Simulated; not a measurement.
# PbSe2: how the settings move a single-point run

Aim: see which settings change the result for PbSe2, by how much, and at what cost. The cell is built on a prototype (CdCl2 type) and needn't be the phase found in nature.

Method: reference: DFT, PBE, plane waves, PAW.

2 further runs of the same task are left out: 2 that didn't finish.

### Step 1. Starting point

The structure is trigonal, space group R-3m (No. 166). Conventional cell: a = 4.030 Å, b = 4.030 Å, c = 17.141 Å, α = 90.00°, β = 90.00°, γ = 120.00°. Around Pb (site symmetry -3m) lie 6 Se at 2.86 Å. Se (site symmetry 3m) has 3 Pb at 2.86 Å as nearest neighbours.

As a file:

```
Pb Se
1.0
     2.01505    1.16339    5.71372
    -2.01505    1.16339    5.71372
     0.00000   -2.32678    5.71372
Pb Se
1 2
Direct
  0.00000 0.00000 0.00000
  0.23628 0.23628 0.23628
  0.76372 0.76372 0.76372
```

### Step 2. Reference

The input, input.yaml:

```yaml
crystal:
  lattice:
    - [2.0150468078, 1.1633878169, 5.7137171036]
    - [-2.0150468078, 1.1633878169, 5.7137171036]
    - [0.0, -2.3267756338, 5.7137171036]
  atoms:
    - { symbol: Pb, position: [0.0, 0.0, 0.0] }
    - { symbol: Se, position: [0.2362761235, 0.2362761235, 0.2362761235] }
    - { symbol: Se, position: [0.7637238765, 0.7637238765, 0.7637238765] }
kpoints:
  mp_grid: { grid: [6, 6, 6] }
hamiltonian:
  xc: pbe
scf:
  occupations: { method: fermi_dirac, width: 0.02 }
  n_extra_bands: 4
output:
  forces: true
  stress: true
  eigenvalues: true
```

Command:

```console
$ dft run input.yaml --threads 4 --pin off --max-ram 3686MiB --backend cpu --events-out ev --progress --plain --runs-dir out
```

Excerpt of the output:

```text
[...]
Basis set: ecut = 420 eV, 1585 PW (Γ), FFT grids on a1−a3, a2−a3, a3, exchange–correlation on 54×54×90 points (8 copies of the dense FFT grid, shifted against one another)
[...]
k-points: 32 of 216
[...]
SCF iter   1: F=—  HF=-22844.669132 eV  |F-HF|=—  |Δ(HF+E_count)|=         —  Δρ=1.70e-3  dr2=3.31e-3  ethr=1.77e-3  ⟨swp⟩=6.6  Hψ=3634  notcnv=0
preconditioner: auto → LDOS  [insulator: Δε(μ)=0.057 eV  Ē_g=13.248 eV  σ=0.020 eV  W_gap=0.60  n_scr=22 (ndim 8)  ℏωp=21.1 eV  f_vac=0.044  D(μ)=2.16/eV (n_scr^D=16)  ε∞_Penn≈3.5  β→1.0]
SCF iter   2: F=—  HF=-22844.668462 eV  |F-HF|=—  |Δ(HF+E_count)|=   6.70e-4  Δρ=6.22e-4  dr2=3.79e-4  ethr=7.18e-6  ⟨swp⟩=2.3  Hψ=1967  notcnv=0
[...]
SCF iter   5: F=—  HF=-22844.668297 eV  |F-HF|=—  |Δ(HF+E_count)|=   3.12e-8  Δρ=1.04e-5  dr2=1.41e-7  ethr=5.49e-9  ⟨swp⟩=2.1  Hψ=1272  notcnv=0
SCF iter   6: F=-22844.668297 eV  HF=-22844.668297 eV  |F-HF|=3.65e-9  |Δ(HF+E_count)|=   1.96e-8  Δρ=2.29e-6  dr2=4.96e-9  ethr=2.17e-10  ⟨swp⟩=5.5  Hψ=3672  notcnv=0
[...]
SCF converged after 6 iterations
Free energy (F): -22844.668297 eV
[...]
E sigma→0 (E₀):  -22844.666810 eV
[...]
Fermi energy:    8.426752 eV
[...]
  P = ⅓ Tr σ = 2.5602 GPa (25.602 kbar)
[...]
```

It took 0.84 s on 4 threads of Arm Neoverse V2, shared host; peak memory 0.41 GiB.

### Step 3. Changed: mp_grid.grid [5, 5, 5]

Edit input.yaml of step 2 so:

```diff
@@ -10,3 +10,3 @@
 kpoints:
-  mp_grid: { grid: [6, 6, 6] }
+  mp_grid: { grid: [5, 5, 5] }
 hamiltonian:
```

Command:

```console
$ dft run input.yaml --threads 4 --pin off --max-ram 3686MiB --backend cpu --events-out ev --progress --plain --runs-dir out
```

What it wrote, shortened:

```text
Warning: RAYON_NUM_THREADS=4 ignored (pool sized by the plan → 4); use --threads N
[...]
scf.n_extra_bands = 4 over 23 filled bands (N_el = 46.0): the run solves 27 bands
[...]
Pseudopotentials: kind: paw
Pseudopotential: Pb, paw, valence charge 14, recommended cutoff 420 eV (normal), Pb.paw
Pseudopotential: Se, paw, valence charge 16, recommended cutoff 420 eV (normal), Se.paw
Functional definition: PBE
[...]
Crystal: 3 atoms, lattice volume = 80.367 Å³
Basis set: ecut = 420 eV, 1585 PW (Γ), FFT grids on a1−a3, a2−a3, a3, exchange–correlation on 54×54×90 points (8 copies of the dense FFT grid, shifted against one another)
Bands: 27, of which v1, the nominal top of the filled ones, is band 23 counted from 1 (22 counted from 0)
Symmetry: 12 space group operations
Space group: R-3m (ITA 166), of the structure as read, at distance tolerance 4.3e-5 Å
k-points: 19 of 125
[...]
SCF iter   1: F=—  HF=-22844.668171 eV  |F-HF|=—  |Δ(HF+E_count)|=         —  Δρ=1.95e-3  dr2=4.34e-3  ethr=1.77e-3  ⟨swp⟩=6.6  Hψ=2134  notcnv=0
[...]
SCF iter   7: F=-22844.667136 eV  HF=-22844.667136 eV  |F-HF|=8.37e-10  |Δ(HF+E_count)|=   2.56e-8  Δρ=1.69e-6  dr2=2.47e-9  ethr=2.17e-10  ⟨swp⟩=4.7  Hψ=2039  notcnv=0
[...]
SCF converged after 7 iterations
Free energy (F): -22844.667136 eV
[...]
E sigma→0 (E₀):  -22844.665185 eV
Entropy (-TS):   -0.003901 eV (-1.300 meV/atom)
Fermi energy:    8.564007 eV
[...]
--- Forces (eV/Å), atoms counted from 1 ---
  atom   1  Pb     0.00000000     0.00000000    -0.00000000
  atom   2  Se    -0.00000000    -0.00000000    -0.27025697
  atom   3  Se    -0.00000000     0.00000000     0.27025697
[...]
--- Stress (GPa, compression-positive) ---
        2.731340       0.000000      -0.000000
        0.000000       2.731340      -0.000000
        0.000000      -0.000000       2.201018
  P = ⅓ Tr σ = 2.5546 GPa (25.546 kbar)
--- Band table (eV; the first three rows and the last of 19) ---
  k-point 0: bands = ["-38.7418", "-38.7414", "-38.7358", "-38.7358", "-38.7342", "-38.7342", "-38.7143", "-38.7143", "-38.7141", "-38.7141", "-8.1524", "-8.1524", "-8.1086", "-8.0762", "-8.0762", "-5.3815", "-3.4227", "1.1156", "7.5799", "7.5799", "7.7455", "7.7749", "7.7749", "8.1268", [...]
[...]
```

Wall time 0.66 s (4 threads of Arm Neoverse V2, shared host); peak memory 0.38 GiB.

Changing the k-point mesh moves the energy by +0.4 meV/atom, and the largest force goes from 0.31 to 0.27 eV/Å. Sampling errors of the energy have no fixed sign.

### Step 4. Variant: n_extra_bands 24

Edit input.yaml of step 2 so:

```diff
@@ -15,3 +15,3 @@
   occupations: { method: fermi_dirac, width: 0.02 }
-  n_extra_bands: 4
+  n_extra_bands: 24
 output:
```

Command:

```console
$ dft run input.yaml --threads 4 --pin off --max-ram 3686MiB --backend cpu --events-out ev --progress --plain --runs-dir out
```

What it wrote, shortened:

```text
Warning: RAYON_NUM_THREADS=4 ignored (pool sized by the plan → 4); use --threads N
[...]
scf.n_extra_bands = 24 over 23 filled bands (N_el = 46.0): the run solves 47 bands
[...]
[... 4 set-up lines as earlier in the session ...]
[...]
Crystal: 3 atoms, lattice volume = 80.367 Å³
Basis set: ecut = 420 eV, 1585 PW (Γ), FFT grids on a1−a3, a2−a3, a3, exchange–correlation on 54×54×90 points (8 copies of the dense FFT grid, shifted against one another)
Bands: 47, of which v1, the nominal top of the filled ones, is band 23 counted from 1 (22 counted from 0)
[... 2 set-up lines as earlier in the session ...]
k-points: 32 of 216
[...]
SCF iter   1: F=—  HF=-22844.669034 eV  |F-HF|=—  |Δ(HF+E_count)|=         —  Δρ=1.70e-3  dr2=3.40e-3  ethr=1.77e-3  ⟨swp⟩=6.2  Hψ=7066  notcnv=0  defer=418
[...]
SCF iter   6: F=-22844.668297 eV  HF=-22844.668297 eV  |F-HF|=4.19e-9  |Δ(HF+E_count)|=   1.82e-8  Δρ=2.40e-6  dr2=5.08e-9  ethr=2.17e-10  ⟨swp⟩=13.5  Hψ=10220  notcnv=0
[...]
SCF converged after 6 iterations
Free energy (F): -22844.668297 eV
[...]
E sigma→0 (E₀):  -22844.666810 eV
Entropy (-TS):   -0.002975 eV (-0.992 meV/atom)
Fermi energy:    8.426762 eV
[...]
--- Forces (eV/Å), atoms counted from 1 ---
  atom   1  Pb     0.00000000     0.00000000     0.00000000
  atom   2  Se     0.00000000    -0.00000000    -0.30818575
  atom   3  Se     0.00000000     0.00000000     0.30818575
[...]
--- Stress (GPa, compression-positive) ---
        2.668256       0.000000      -0.000000
        0.000000       2.668256      -0.000000
        0.000000      -0.000000       2.344079
  P = ⅓ Tr σ = 2.5602 GPa (25.602 kbar)
--- Band table (eV; the first three rows and the last of 32) ---
[...]
```

Run time: 1.2 s. Hardware: 4 threads of Arm Neoverse V2, shared host; peak memory 0.45 GiB.

Energy and cycle count are those of the reference, so the change (band count) left the result and the number of cycles as they were.

### Step 5. Changing settings: occupations.method cold, occupations.width 0.5

Edit input.yaml of step 2 so:

```diff
@@ -14,3 +14,3 @@
 scf:
-  occupations: { method: fermi_dirac, width: 0.02 }
+  occupations: { method: cold, width: 0.5 }
   n_extra_bands: 4
```

Command:

```console
$ dft run input.yaml --threads 4 --pin off --max-ram 3686MiB --backend cpu --events-out ev --progress --plain --runs-dir out
```

What it wrote, shortened:

```text
Warning: RAYON_NUM_THREADS=4 ignored (pool sized by the plan → 4); use --threads N
[...]
scf.n_extra_bands = 4 over 23 filled bands (N_el = 46.0): the run solves 27 bands
[...]
[... 4 set-up lines as earlier in the session ...]
[...]
Crystal: 3 atoms, lattice volume = 80.367 Å³
Basis set: ecut = 420 eV, 1585 PW (Γ), FFT grids on a1−a3, a2−a3, a3, exchange–correlation on 54×54×90 points (8 copies of the dense FFT grid, shifted against one another)
Bands: 27, of which v1, the nominal top of the filled ones, is band 23 counted from 1 (22 counted from 0)
[... 2 set-up lines as earlier in the session ...]
k-points: 32 of 216
[...]
SCF converged after 6 iterations
Stability not checked: this state was not tested for a lower state beside it, because cold or Methfessel-Paxton smearing, or corrected tetrahedra, fill the levels in a way that the test cannot read (fill_not_monotonic; see scf.lower_state_search)
Free energy (F): -22844.645053 eV
[...]
E sigma→0 (E₀):  -22844.655116 eV
Entropy (-TS):   0.030190 eV (10.063 meV/atom)
Fermi energy:    8.464546 eV
[...]
--- Forces (eV/Å), atoms counted from 1 ---
  atom   1  Pb     0.00000000     0.00000000    -0.00000000
  atom   2  Se     0.00000000    -0.00000000    -0.43223310
  atom   3  Se     0.00000000     0.00000000     0.43223310
[...]
--- Stress (GPa, compression-positive) ---
        2.642529       0.000000       0.000000
        0.000000       2.642529      -0.000000
        0.000000      -0.000000       2.634880
  P = ⅓ Tr σ = 2.6400 GPa (26.400 kbar)
--- Band table (eV; the first three rows and the last of 32) ---
[... band rows left out ...]
[...]
```

Run time: 0.85 s. Hardware: 4 threads of Arm Neoverse V2, shared host; peak memory 0.41 GiB.

Changing the smearing moves the energy by +3.9 meV/atom (σ→0 values), and the largest force goes from 0.31 to 0.43 eV/Å.

### Step 6. All runs together

```tsv
run	ending	energy change	pressure (GPa)	gap (eV)	force (eV/Å)	cycles	time
reference	converged	0	2.6	0.00	0.31	6	0.84 s
1: mp_grid.grid [5, 5, 5]	converged	+0.4 meV/atom	2.6	0.00	0.27	7	0.66 s
2: n_extra_bands 24	converged	0.0 meV/atom	2.6	0.00	0.31	6	1.2 s
3: occupations.method cold, occupations.width 0.5	converged	+3.9 meV/atom (σ→0)	2.6	0.00	0.43	6	0.85 s
```

Residual by cycle in the longest SCF loop of each run; runs are numbered as in the table. The quantity is the density residual dr2, in eV.

```tsv
cycle	reference	run 1	run 2	run 3
1	0.00331	0.00434	0.0034	0.00264
2	3.8e-4	7.5e-4	4.9e-4	4.7e-4
3	4.8e-5	1.7e-4	4.9e-5	7.2e-5
4	2.5e-6	3.0e-5	2.5e-6	5.7e-6
5	1.4e-7	3.5e-6	1.1e-7	3.0e-7
6	5.0e-9	1.1e-7	5.1e-9	3.8e-9
7	-	2.5e-9	-	-
```

**Reading.** Semilocal functionals close small gaps, so the missing gap need not be the real solid's.
